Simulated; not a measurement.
**Hf2Al3B: what a guessed cell relaxes into**

The task: take a trial cell of Hf2Al3B to zero force and stress.

Computed with an electronic-structure code (DFT PBE, scalar-relativistic, plane waves, PAW, unless a step's input says otherwise).

### Step 1. Starting point

It takes space group Pmmm (No. 47, orthorhombic). Conventional cell: a = 3.933 Å, b = 5.213 Å, c = 5.387 Å, α = 90.00°, β = 90.00°, γ = 90.00°. Around Hf (site symmetry mmm) lie 2 B at 1.97 Å. Around Hf (site symmetry mmm) lie 2 Al at 2.69 Å. Al (site symmetry mm2) is surrounded by 1 Al at 1.65 Å and 1 B at 1.87 Å. Al (site symmetry mmm) is surrounded by 4 Hf at 2.61 to 2.69 Å. B (site symmetry mmm) is surrounded by 2 Al at 1.87 Å and 2 Hf at 1.97 Å.

Coordinates:

```cif
data_structure
_symmetry_space_group_name_H-M 'Pmmm'
_symmetry_Int_Tables_number 47
_cell_length_a 3.9328
_cell_length_b 5.2134
_cell_length_c 5.3870
_cell_angle_alpha 90.000
_cell_angle_beta 90.000
_cell_angle_gamma 90.000
_cell_volume 110.45
loop_
_atom_site_label
_atom_site_type_symbol
_atom_site_symmetry_multiplicity
_atom_site_Wyckoff_symbol
_atom_site_fract_x
_atom_site_fract_y
_atom_site_fract_z
_atom_site_occupancy
Hf1 Hf 1 h 0.50000 0.50000 0.50000 1
Hf2 Hf 1 b 0.50000 0.00000 0.00000 1
Al1 Al 2 r 0.00000 0.50000 0.15278 1
Al2 Al 1 d 0.50000 0.00000 0.50000 1
B1 B 1 g 0.00000 0.50000 0.50000 1
```

A structure generator made this guess: random cell by space group and Wyckoff sites (Pmmm, No. 47). Its size is a rough estimate.

### Step 2. A first look at the guess

input.yaml

```yaml
crystal:
  lattice:
    - [3.93278267, 0.0, 0.0]
    - [0.0, 5.21339955, 0.0]
    - [0.0, 0.0, 5.38695986]
  atoms:
    - { symbol: Hf, position: [0.5, 0.5, 0.5] }
    - { symbol: Hf, position: [0.5, 0.0, 0.0] }
    - { symbol: Al, position: [0.0, 0.5, 0.15278381] }
    - { symbol: Al, position: [0.0, 0.5, 0.84721619] }
    - { symbol: Al, position: [0.5, 0.0, 0.5] }
    - { symbol: B, position: [0.0, 0.5, 0.5] }
basis:
  ecutwfc: 420
kpoints:
  mp_grid: { grid: [4, 4, 4] }
hamiltonian:
  xc: pbe
scf:
  occupations: { method: gaussian, width: 0.1 }
  lower_state_search: "off"
output:
  forces: true
  stress: true
  eigenvalues: true
```

Launch:

```
dft run input.yaml --threads 1 --pin off --max-ram 2560MiB --backend cpu --events-out ev --progress --plain --runs-dir out
```

Log, cut to the lines that bear on the results:

```text
[...]
SCF converged after 10 iterations
Free energy (F): -33198.498996 eV
[...]
E sigma→0 (E₀):  -33198.490991 eV
Entropy (-TS):   -0.016010 eV (-2.668 meV/atom)
Fermi energy:    11.432150 eV
[...]
--- Forces (eV/Å), atoms counted from 1 ---
  atom   1  Hf     0.00000000     0.00000000     0.00000000
  atom   2  Hf     0.00000000     0.00000000     0.00000000
  atom   3  Al     0.00000000     0.00000000    18.92080867
  atom   4  Al     0.00000000     0.00000000   -18.92080867
  atom   5  Al     0.00000000     0.00000000     0.00000000
  atom   6  B      0.00000000     0.00000000     0.00000000
[...]
--- Stress (GPa, compression-positive) ---
       26.663518       0.000000       0.000000
        0.000000      -8.054953       0.000000
        0.000000       0.000000      84.033134
  P = ⅓ Tr σ = 34.2139 GPa (342.139 kbar)
--- Band table (eV; the first three rows and the last of 27) ---
[...]
```

It took 19 s on 1 thread of Arm Neoverse N1, shared host; peak memory 0.4 GiB.

From the probe: pressure 34.2 GPa, largest force 18.92 eV/Å, gap on this mesh none (metal). A cheap, loose relaxation comes first.

### Step 3. A loose first relaxation

Changes to input.yaml since step 2:

```diff
@@ -25 +25,6 @@
   eigenvalues: true
+relax:
+  adjacent_minimum: "off"
+  f_tol: 0.04
+  max_steps: 70
+  cell: { stress_tol: 0.4 }
```

Launch:

```
dft run input.yaml --threads 1 --pin off --max-ram 2560MiB --backend cpu --events-out ev --progress --plain --runs-dir out
```

Log:

```text
Warning: RAYON_NUM_THREADS=1 ignored (pool sized by the plan → 1); use --threads N
Engine: dft, aarch64-unknown-linux-gnu
Pseudopotentials: kind: paw
Pseudopotential: Hf, paw, valence charge 26, recommended cutoff 420 eV (normal), Hf.paw
Pseudopotential: Al, paw, valence charge 3, recommended cutoff 420 eV (normal), Al.paw
Pseudopotential: B, paw, valence charge 3, recommended cutoff 420 eV (normal), B.paw
Functional definition: PBE
  parameter kappa = 0.804
  parameter beta = 0.06672455060314922
  exchange = pbe_x(kappa = kappa, mu = beta*pi^2/3)
  correlation = pbe_c(beta = beta)
Crystal: 6 atoms, lattice volume = 110.450 Å³
Basis set: ecut = 420 eV, 2143 PW (Γ), exchange–correlation on 54×72×80 points (8 copies of the dense FFT grid, shifted against one another)
Bands: 39, of which v1, the nominal top of the filled ones, is band 32 counted from 1 (31 counted from 0)
Symmetry: 8 space group operations
Space group: Pmmm (ITA 47), of the structure as read, at distance tolerance 4.8e-5 Å
k-points: 27 of 64
Non-local potential: Hf, projectors of the file, l = 0: 3, l = 1: 2, l = 2: 2, l = 3: 3
Non-local potential: Al, projectors of the file, l = 0: 2, l = 1: 2, l = 2: 1
Non-local potential: B, projectors of the file, l = 0: 2, l = 1: 2, l = 2: 1
PAW form: soft (Blöchl's): semilocal exchange-correlation on the pseudo side does not see the compensation charge
PAW one-centre angular grid: Hf, 590 points (default); XC on 64 Gauss nodes
PAW one-centre angular grid: Al, 110 points (default); XC on 64 Gauss nodes
PAW one-centre angular grid: B, 110 points (default); XC on 64 Gauss nodes
Initial density: superposition of atomic densities (neutral atoms: chi_scale 0, normalization atom), corrected by the library's trained network
Initial wavefunctions: pseudopotential atomic-orbital guess
Functional: x = pbe(κ = 0.804, μ = 0.2195149727645171), c = pbe(β = 0.06672455060314922)
SCF iter   1: F=—  HF=-33198.525061 eV  |F-HF|=—  |Δ(HF+E_count)|=         —  Δρ=8.35e-3  dr2=1.36e-1  ethr=1.77e-3  ⟨swp⟩=6.7  Hψ=4179  notcnv=0
preconditioner: auto → Kerker (q_TF=auto, 2.491 Å⁻¹)  [metal: Δε(μ)=0.052 eV  Ē_g=10.178 eV  σ=0.100 eV  W_gap=0.27  n_scr=30 (ndim 8)  ℏωp=24.5 eV  f_vac=0.000  D(μ)=3.07/eV (n_scr^D=18)]
SCF iter   2: F=—  HF=-33198.505030 eV  |F-HF|=—  |Δ(HF+E_count)|=   2.00e-2  Δρ=4.44e-3  dr2=3.29e-2  ethr=2.12e-4  ⟨swp⟩=1.5  Hψ=1284  notcnv=0
SCF iter   3: F=—  HF=-33198.500756 eV  |F-HF|=—  |Δ(HF+E_count)|=   4.27e-3  Δρ=1.42e-3  dr2=3.27e-3  ethr=5.14e-5  ⟨swp⟩=2.0  Hψ=1476  notcnv=0
SCF iter   4: F=—  HF=-33198.499106 eV  |F-HF|=—  |Δ(HF+E_count)|=   1.65e-3  Δρ=8.39e-4  dr2=1.17e-3  ethr=5.11e-6  ⟨swp⟩=2.0  Hψ=1859  notcnv=0
SCF iter   5: F=—  HF=-33198.499007 eV  |F-HF|=—  |Δ(HF+E_count)|=   9.97e-5  Δρ=2.92e-4  dr2=1.22e-4  ethr=1.82e-6  ⟨swp⟩=2.0  Hψ=1453  notcnv=0
SCF iter   6: F=—  HF=-33198.499014 eV  |F-HF|=—  |Δ(HF+E_count)|=   6.94e-6  Δρ=8.78e-5  dr2=1.38e-5  ethr=1.91e-7  ⟨swp⟩=2.0  Hψ=1488  notcnv=0
SCF iter   7: F=—  HF=-33198.498997 eV  |F-HF|=—  |Δ(HF+E_count)|=   1.69e-5  Δρ=2.78e-5  dr2=1.27e-6  ethr=2.16e-8  ⟨swp⟩=2.1  Hψ=1536  notcnv=0  defer=9
SCF iter   8: F=—  HF=-33198.498997 eV  |F-HF|=—  |Δ(HF+E_count)|=   1.22e-7  Δρ=1.48e-5  dr2=5.82e-7  ethr=1.98e-9  ⟨swp⟩=2.0  Hψ=1885  notcnv=0  defer=10
SCF iter   9: F=—  HF=-33198.498996 eV  |F-HF|=—  |Δ(HF+E_count)|=   1.01e-7  Δρ=5.72e-6  dr2=6.46e-8  ethr=1.56e-10  ⟨swp⟩=8.3  Hψ=5146  notcnv=0
SCF iter  10: F=-33198.498996 eV  HF=-33198.498996 eV  |F-HF|=6.45e-9  |Δ(HF+E_count)|=   3.94e-8  Δρ=3.36e-6  dr2=1.98e-8  ethr=1.01e-10  ⟨swp⟩=4.0  Hψ=3387  notcnv=0
SCF 1 converged in 10 iterations: F = -33198.498996 eV  dr2 = 1.98e-8
relax step   1: F+E_penalty+E_count = -33198.49899642 eV  Δ(F+E_penalty+E_count) = +0.000e0 eV  max|allowed force component| = 1.892e1 eV/Å  Δτ_max = 0.0000 Å  P = +34.214 GPa  Ω = 110.450 Å³  (10 SCF iters, dr2 threshold 1.00e-7 eV, accepted)
Crystal: 6 atoms, lattice volume = 117.645 Å³
Basis set: ecut = 420 eV, 2307 PW (Γ), exchange–correlation on 54×72×80 points (8 copies of the dense FFT grid, shifted against one another)
Initial density: handed on by an earlier stage of this run
Initial wavefunctions: those handed on with the density
iter 1 solved again at ethr=2.28e-4 eV; its pass at ethr=3.10e-3 eV (dr2=1.46e-1 eV) is discarded
SCF iter   1: F=—  HF=-33203.232623 eV  |F-HF|=—  |Δ(HF+E_count)|=         —  Δρ=9.54e-3  dr2=1.50e-1  ethr=2.28e-4  ⟨swp⟩=1.5  Hψ=5255  notcnv=0
preconditioner: auto → Kerker (q_TF=auto, 2.465 Å⁻¹)  [metal: Δε(μ)=0.015 eV  Ē_g=10.216 eV  σ=0.100 eV  W_gap=0.08  n_scr=30 (ndim 8)  ℏωp=23.7 eV  f_vac=0.000  D(μ)=5.34/eV (n_scr^D=42)]
SCF iter   2: F=—  HF=-33203.197893 eV  |F-HF|=—  |Δ(HF+E_count)|=   3.47e-2  Δρ=4.91e-3  dr2=2.97e-2  ethr=2.28e-4  ⟨swp⟩=2.1  Hψ=1498  notcnv=0
SCF iter   3: F=—  HF=-33203.193664 eV  |F-HF|=—  |Δ(HF+E_count)|=   4.23e-3  Δρ=2.00e-3  dr2=4.67e-3  ethr=4.64e-5  ⟨swp⟩=2.1  Hψ=1688  notcnv=0
SCF iter   4: F=—  HF=-33203.189456 eV  |F-HF|=—  |Δ(HF+E_count)|=   4.21e-3  Δρ=1.02e-3  dr2=1.28e-3  ethr=7.30e-6  ⟨swp⟩=2.0  Hψ=1901  notcnv=0
SCF iter   5: F=—  HF=-33203.189332 eV  |F-HF|=—  |Δ(HF+E_count)|=   1.23e-4  Δρ=2.48e-4  dr2=7.59e-5  ethr=2.00e-6  ⟨swp⟩=2.3  Hψ=1866  notcnv=0
SCF iter   6: F=—  HF=-33203.189478 eV  |F-HF|=—  |Δ(HF+E_count)|=   1.46e-4  Δρ=1.36e-4  dr2=4.50e-5  ethr=1.19e-7  ⟨swp⟩=2.2  Hψ=1922  notcnv=0
SCF iter   7: F=—  HF=-33203.189460 eV  |F-HF|=—  |Δ(HF+E_count)|=   1.81e-5  Δρ=7.09e-5  dr2=7.58e-6  ethr=7.03e-8  ⟨swp⟩=2.0  Hψ=1881  notcnv=0
SCF iter   8: F=—  HF=-33203.189461 eV  |F-HF|=—  |Δ(HF+E_count)|=   6.39e-7  Δρ=1.92e-5  dr2=8.92e-7  ethr=1.18e-8  ⟨swp⟩=2.0  Hψ=1904  notcnv=0
SCF iter   9: F=-33203.189461 eV  HF=-33203.189461 eV  |F-HF|=3.11e-8  |Δ(HF+E_count)|=   4.24e-8  Δρ=7.69e-6  dr2=1.03e-7  ethr=9.37e-10  ⟨swp⟩=6.8  Hψ=4596  notcnv=0
SCF 2 converged in 9 iterations: F = -33203.189461 eV  dr2 = 1.03e-7
relax step   2: F+E_penalty+E_count = -33203.18946052 eV  Δ(F+E_penalty+E_count) = -4.690e0 eV  max|allowed force component| = 6.992e0 eV/Å  Δτ_max = 0.0796 Å  P = +19.937 GPa  Ω = 117.645 Å³  energy of the carried Pulay correction = -2.945e-3 eV  (9 SCF iters, dr2 threshold 6.00e-7 eV, accepted)
Crystal: 6 atoms, lattice volume = 125.275 Å³
Basis set: ecut = 420 eV, 2421 PW (Γ), exchange–correlation on 54×72×80 points (8 copies of the dense FFT grid, shifted against one another)
iter 1 solved again at ethr=5.17e-4 eV; its pass at ethr=3.10e-3 eV (dr2=3.31e-1 eV) is discarded
SCF iter   1: F=—  HF=-33205.392462 eV  |F-HF|=—  |Δ(HF+E_count)|=         —  Δρ=1.12e-2  dr2=3.33e-1  ethr=5.17e-4  ⟨swp⟩=1.1  Hψ=6053  notcnv=0
preconditioner: auto → Kerker (q_TF=auto, 2.439 Å⁻¹)  [metal: Δε(μ)=0.066 eV  Ē_g=10.142 eV  σ=0.100 eV  W_gap=0.35  n_scr=28 (ndim 8)  ℏωp=23.0 eV  f_vac=0.004  D(μ)=4.34/eV (n_scr^D=34)]
SCF iter   2: F=—  HF=-33205.324886 eV  |F-HF|=—  |Δ(HF+E_count)|=   6.76e-2  Δρ=5.08e-3  dr2=5.76e-2  ethr=5.17e-4  ⟨swp⟩=2.1  Hψ=1368  notcnv=0
SCF iter   3: F=—  HF=-33205.313079 eV  |F-HF|=—  |Δ(HF+E_count)|=   1.18e-2  Δρ=1.46e-3  dr2=4.08e-3  ethr=9.01e-5  ⟨swp⟩=3.0  Hψ=1856  notcnv=0  defer=1
SCF iter   4: F=—  HF=-33205.312364 eV  |F-HF|=—  |Δ(HF+E_count)|=   7.15e-4  Δρ=8.61e-4  dr2=1.60e-3  ethr=6.38e-6  ⟨swp⟩=2.0  Hψ=1877  notcnv=0  defer=1
SCF iter   5: F=—  HF=-33205.311802 eV  |F-HF|=—  |Δ(HF+E_count)|=   5.61e-4  Δρ=2.97e-4  dr2=2.19e-4  ethr=2.49e-6  ⟨swp⟩=2.0  Hψ=1842  notcnv=0  defer=1
SCF iter   6: F=—  HF=-33205.311793 eV  |F-HF|=—  |Δ(HF+E_count)|=   8.94e-6  Δρ=1.39e-4  dr2=5.21e-5  ethr=3.43e-7  ⟨swp⟩=2.0  Hψ=1787  notcnv=0  defer=1
SCF iter   7: F=—  HF=-33205.311808 eV  |F-HF|=—  |Δ(HF+E_count)|=   1.43e-5  Δρ=6.08e-5  dr2=1.13e-5  ethr=8.14e-8  ⟨swp⟩=2.0  Hψ=1906  notcnv=0  defer=1
SCF iter   8: F=—  HF=-33205.311810 eV  |F-HF|=—  |Δ(HF+E_count)|=   1.78e-6  Δρ=3.98e-5  dr2=3.82e-6  ethr=1.76e-8  ⟨swp⟩=2.0  Hψ=1875  notcnv=0  defer=1
SCF iter   9: F=—  HF=-33205.311809 eV  |F-HF|=—  |Δ(HF+E_count)|=   6.66e-7  Δρ=1.57e-5  dr2=6.40e-7  ethr=5.96e-9  ⟨swp⟩=2.0  Hψ=1863  notcnv=0  defer=1
SCF iter  10: F=-33205.311809 eV  HF=-33205.311809 eV  |F-HF|=7.00e-8  |Δ(HF+E_count)|=   2.22e-7  Δρ=7.11e-6  dr2=1.28e-7  ethr=9.37e-10  ⟨swp⟩=9.1  Hψ=5058  notcnv=0
SCF 3 converged in 10 iterations: F = -33205.311809 eV  dr2 = 1.28e-7
relax step   3: F+E_penalty+E_count = -33205.31180899 eV  Δ(F+E_penalty+E_count) = -2.122e0 eV  max|allowed force component| = 2.585e0 eV/Å  Δτ_max = 0.0460 Å  P = +9.564 GPa  Ω = 125.275 Å³  energy of the carried Pulay correction = -5.873e-3 eV  (10 SCF iters, dr2 threshold 6.00e-7 eV, accepted)
[... 14 lines left out ...]
relax step   4: F+E_penalty+E_count = -33206.06380645 eV  Δ(F+E_penalty+E_count) = -7.520e-1 eV  max|allowed force component| = 8.060e-1 eV/Å  Δτ_max = 0.0308 Å  P = +2.827 GPa  Ω = 131.768 Å³  energy of the carried Pulay correction = -8.220e-3 eV  (9 SCF iters, dr2 threshold 6.00e-7 eV, accepted)
[... 14 lines left out ...]
relax step   5: F+E_penalty+E_count = -33206.13714454 eV  Δ(F+E_penalty+E_count) = -7.334e-2 eV  max|allowed force component| = 2.423e-1 eV/Å  Δτ_max = 0.0126 Å  P = +0.738 GPa  Ω = 134.751 Å³  energy of the carried Pulay correction = -9.257e-3 eV  (9 SCF iters, dr2 threshold 6.00e-7 eV, accepted)
[... 12 lines left out ...]
relax step   6: F+E_penalty+E_count = -33206.14710887 eV  Δ(F+E_penalty+E_count) = -9.964e-3 eV  max|allowed force component| = 2.491e-2 eV/Å  Δτ_max = 0.0057 Å  P = -0.213 GPa  Ω = 136.207 Å³  energy of the carried Pulay correction = -9.754e-3 eV  (7 SCF iters, dr2 threshold 6.00e-7 eV, accepted)
[... 9 lines left out ...]
relax step   7: F+E_penalty+E_count = -33206.14762497 eV  Δ(F+E_penalty+E_count) = -5.161e-4 eV  max|allowed force component| = 3.756e-2 eV/Å  Δτ_max = 0.0013 Å  P = +0.019 GPa  Ω = 135.816 Å³  energy of the carried Pulay correction = -9.621e-3 eV  (5 SCF iters, dr2 threshold 4.43e-7 eV, accepted)
[... 13 lines left out ...]
relax step   8: F+E_penalty+E_count = -33206.19733049 eV  Δ(F+E_penalty+E_count) = -4.971e-2 eV  max|allowed force component| = 4.246e-2 eV/Å  Δτ_max = 0.0000 Å  P = +0.452 GPa  Ω = 135.816 Å³  stress off target by 8.68e-1 GPa  SCF on the basis re-selected at this cell (its energy is not comparable with the rows above)  (8 SCF iters)
[... 12 lines left out ...]
relax step   9: F+E_penalty+E_count = -33206.19865465 eV  Δ(F+E_penalty+E_count) = -1.324e-3 eV  max|allowed force component| = 1.413e-3 eV/Å  Δτ_max = 0.0005 Å  P = +0.032 GPa  Ω = 136.532 Å³  energy of the carried Pulay correction = -2.503e-4 eV  (7 SCF iters, dr2 threshold 6.00e-7 eV, accepted)
iter 1 solved again at ethr=2.08e-7 eV; its pass at ethr=3.10e-3 eV (dr2=1.33e-4 eV) is discarded
SCF iter   1: F=—  HF=-33206.198826 eV  |F-HF|=—  |Δ(HF+E_count)|=         —  Δρ=1.22e-5  dr2=1.54e-7  ethr=2.08e-7  ⟨swp⟩=3.1  Hψ=6435  notcnv=0
preconditioner: auto → Kerker (q_TF=auto, 2.405 Å⁻¹)  [metal: Δε(μ)=0.014 eV  Ē_g=10.055 eV  σ=0.100 eV  W_gap=0.08  n_scr=32 (ndim 8)  ℏωp=22.0 eV  f_vac=0.005  D(μ)=3.54/eV (n_scr^D=28)]
SCF iter   2: F=—  HF=-33206.198934 eV  |F-HF|=—  |Δ(HF+E_count)|=   1.08e-4  Δρ=6.44e-6  dr2=7.66e-8  ethr=2.41e-10  ⟨swp⟩=2.7  Hψ=2031  notcnv=0
SCF iter   3: F=—  HF=-33206.198934 eV  |F-HF|=—  |Δ(HF+E_count)|=   2.58e-8  Δρ=4.39e-6  dr2=4.01e-8  ethr=1.20e-10  ⟨swp⟩=2.0  Hψ=1561  notcnv=0
SCF iter   4: F=—  HF=-33206.198934 eV  |F-HF|=—  |Δ(HF+E_count)|=   2.12e-8  Δρ=2.51e-6  dr2=1.68e-8  ethr=6.27e-11  ⟨swp⟩=2.0  Hψ=1279  notcnv=0
SCF iter   5: F=-33206.198934 eV  HF=-33206.198934 eV  |F-HF|=2.91e-11  |Δ(HF+E_count)|=   8.60e-9  Δρ=8.83e-7  dr2=2.27e-9  ethr=6.00e-12  ⟨swp⟩=4.0  Hψ=4397  notcnv=0
SCF 10 converged in 5 iterations: F = -33206.198934 eV  dr2 = 2.27e-9
relax step  10: F+E_penalty+E_count = -33206.19893401 eV  Δ(F+E_penalty+E_count) = -2.794e-4 eV  max|allowed force component| = 1.388e-3 eV/Å  Δτ_max = 0.0000 Å  P = +0.031 GPa  Ω = 136.532 Å³  stress off target by 5.92e-2 GPa  SCF on the basis re-selected at this cell (its energy is not comparable with the rows above)  (5 SCF iters)
basis re-selected at this cell: Δ(F+E_penalty+E_count) = -2.794e-4 eV, ΔP = -0.000 GPa vs the last step (what re-selecting the basis moved, of the pressure what is left beyond the Pulay correction that the steps carried, after the strain that the cell walked since its last selection, with what the two solves' SCF thresholds leave and, on support functions, any second-order correction that the steps lacked; it is no measure of the basis error at this ecutwfc). This SCF's stress stands 5.92e-2 GPa from its target on what of the cell is left free (relax.cell.stress_tol is 4.00e-1 GPa) and its largest allowed force component is 1.39e-3 eV/Å (relax.f_tol is 4.00e-2 eV/Å): within both
SCF converged after 5 iterations
Free energy (F): -33206.198934 eV
Harris-Foulkes:  -33206.198934 eV  (|F-HF|=2.91e-11)
Internal energy: -33206.181235 eV  (E = F + TS)
E sigma→0 (E₀):  -33206.190085 eV
Entropy (-TS):   -0.017699 eV (-2.950 meV/atom)
Fermi energy:    8.616545 eV
--- Per-component energies (eV) ---
  E_band       = -469.138461
  E_kinetic    = 953.297300
  E_local      = -15042.862805  (includes V_loc(G=0)·N_el)
  E_nonlocal   = -2443.284669
  E_hartree    = 6938.469449
  E_xc         = -744.019096
  E_vxc        = -647.392905  (∫ρ·V_xc dr)
  E_paw        = -15335.216881  (= ΣΔE_a)
  E_vpaw       = 2834.163609  (= ΣTr[D̂ρ^β])
  E_aug_tail   = -0.000011  (compensation charges beyond the density's cutoff)
  E_ewald      = -7532.564523
  E_smearing   = -0.017699  (= −TS)
  E_closure    = 0.000000  (closes the sum)
  Σ components = -33206.198934   (vs F -33206.198934, Δ=0.00e0)
--- Forces (eV/Å), atoms counted from 1 ---
  atom   1  Hf    -0.00000000     0.00000000     0.00000000
  atom   2  Hf     0.00000000     0.00000000    -0.00000000
  atom   3  Al    -0.00000000     0.00000000    -0.00138778
  atom   4  Al     0.00000000     0.00000000     0.00138778
  atom   5  Al    -0.00000000     0.00000000     0.00000000
  atom   6  B     -0.00000000     0.00000000     0.00000000
  max |Σ_I F_I| component: 8.85e-28 eV/Å
--- Stress (GPa, compression-positive) ---
        0.022039      -0.000000      -0.000000
       -0.000000       0.012410      -0.000000
       -0.000000      -0.000000       0.059193
  P = ⅓ Tr σ = 0.0312 GPa (0.312 kbar)
--- Band table (eV; the first three rows and the last of 27) ---
  k-point 0: bands = ["-54.7261", "-52.4510", "-23.3014", "-23.2466", "-23.1932", "-21.3708", "-21.2790", "-21.1523", "-4.7334", "-4.7327", "-4.7301", "-4.7184", "-4.7106", "-4.6819", "-4.6755", "-2.5105", "-2.5073", "-2.4480", "-2.4404", "-2.4027", "-2.3956", "-2.3902", "-0.2568", "3.1671", "3.7997", "4.1109", "7.0354", "7.9656", "8.1138", "8.1862", "8.4880", "9.0474", "9.3416", "9.4635", "10.3289", "10.3841", "10.5635", "10.5747", "11.3261"]
  k-point 1: bands = ["-54.7261", "-52.4510", "-23.3014", "-23.2466", "-23.1932", "-21.3708", "-21.2792", "-21.1523", "-4.7334", "-4.7327", "-4.7302", "-4.7184", "-4.7106", "-4.6820", "-4.6756", "-2.5105", "-2.5073", "-2.4480", "-2.4404", "-2.4028", "-2.3956", "-2.3902", "-0.1136", "2.3475", "3.8178", "5.3158", "7.0747", "7.8623", "7.9761", "8.1200", "8.2850", "8.3695", "9.1010", "9.5729", "10.2034", "10.2322", "10.4738", "10.5848", "11.3327"]
  k-point 2: bands = ["-54.7261", "-52.4510", "-23.3014", "-23.2465", "-23.1932", "-21.3709", "-21.2794", "-21.1523", "-4.7334", "-4.7327", "-4.7302", "-4.7184", "-4.7106", "-4.6821", "-4.6756", "-2.5105", "-2.5074", "-2.4480", "-2.4404", "-2.4029", "-2.3956", "-2.3902", "0.0763", "1.8009", "3.9542", "6.4865", "7.1172", "7.2637", "7.7986", "7.9834", "8.1732", "8.2140", "8.5613", "9.7907", "9.9731", "10.0893", "10.4227", "10.6638", "11.1078"]
  k-point 26: bands = ["-54.7259", "-52.4508", "-23.3101", "-23.2477", "-23.1926", "-21.3802", "-21.2764", "-21.1605", "-4.7336", "-4.7327", "-4.7292", "-4.7190", "-4.7111", "-4.6817", "-4.6756", "-2.5132", "-2.5066", "-2.4486", "-2.4413", "-2.3991", "-2.3917", "-2.3911", "1.9789", "2.5197", "4.6538", "5.1308", "5.2610", "6.0669", "6.2092", "6.8644", "7.2546", "7.3551", "8.6255", "9.5045", "9.7113", "10.7589", "10.8668", "11.0353", "11.6395"]
--- Relaxed structure (8 steps of the walk, 8 accepted, 2 SCFs on fresh bases) ---
  F+E_penalty+E_count = -33206.19893401 eV   max|allowed force component| = 1.388e-3 eV/Å   (the final SCF, on the basis selected at the relaxed cell)
  cell:  # Å, volume = 136.5324 Å³
    - [4.395017769662496, 0.0, 0.0]
    - [0.0, 4.938215994423335, 0.0]
    - [0.0, 0.0, 6.290787291573936]
  atoms:
    - { symbol: Hf, position: [0.5, 0.5, 0.5000000000000001] }
    - { symbol: Hf, position: [0.5, -2.511013357389921e-91, 3.756931753536911e-19] }
    - { symbol: Al, position: [6.35094945795008e-35, 0.5, 0.18534868527110765] }
    - { symbol: Al, position: [6.35094945795008e-35, 0.5, 0.8146513147288924] }
    - { symbol: Al, position: [0.5, -2.511013357389921e-91, 0.5000000000000001] }
    - { symbol: B, position: [2.5939420075241892e-34, 0.5, 0.5000000000000001] }
```

Wall time 3.4 min (1 thread of Arm Neoverse N1, shared host); peak memory 0.45 GiB.

Relaxation path:

| step | energy from step 1 (eV/cell) | largest force component (eV/Å) | pressure (GPa) | volume (Å³) |
| --- | --- | --- | --- | --- |
| 1 | 0.0000 | 18.9208 | 34.21 | 110.45 |
| 2 | -4.6905 | 6.9917 | 19.94 | 117.64 |
| 3 | -6.8128 | 2.5852 | 9.56 | 125.28 |
| 4 | -7.5648 | 0.8060 | 2.83 | 131.77 |
| 5 | -7.6381 | 0.2423 | 0.74 | 134.75 |
| 6 | -7.6481 | 0.0249 | -0.21 | 136.21 |
| 7 | -7.6486 | 0.0376 | 0.02 | 135.82 |
| 8 | -7.6983 | 0.0425 | 0.45 | 135.82 |
| 9 | -7.6997 | 0.0014 | 0.03 | 136.53 |
| 10 | -7.6999 | 0.0014 | 0.03 | 136.53 |

Step 1 is the start. Steps 8, 10 each repeat the geometry before them on a plane-wave basis chosen anew, so the energy can jump there without any move.

|  | before | after | change |
| --- | --- | --- | --- |
| a (Å) | 3.933 | 4.395 | +11.8 % |
| b (Å) | 5.213 | 4.938 | -5.3 % |
| c (Å) | 5.387 | 6.291 | +16.8 % |
| volume (Å³/atom) | 18.41 | 22.76 | +23.6 % |
| shortest distance (Å) | 1.646 | 1.979 | +20.2 % |
| space group (0.01 Å) | Pmmm | Pmmm | same |

Forces and stress were held to the start's 8 operations: a distortion of lower symmetry was not tested.

(Part 1 of 2 ends here.)
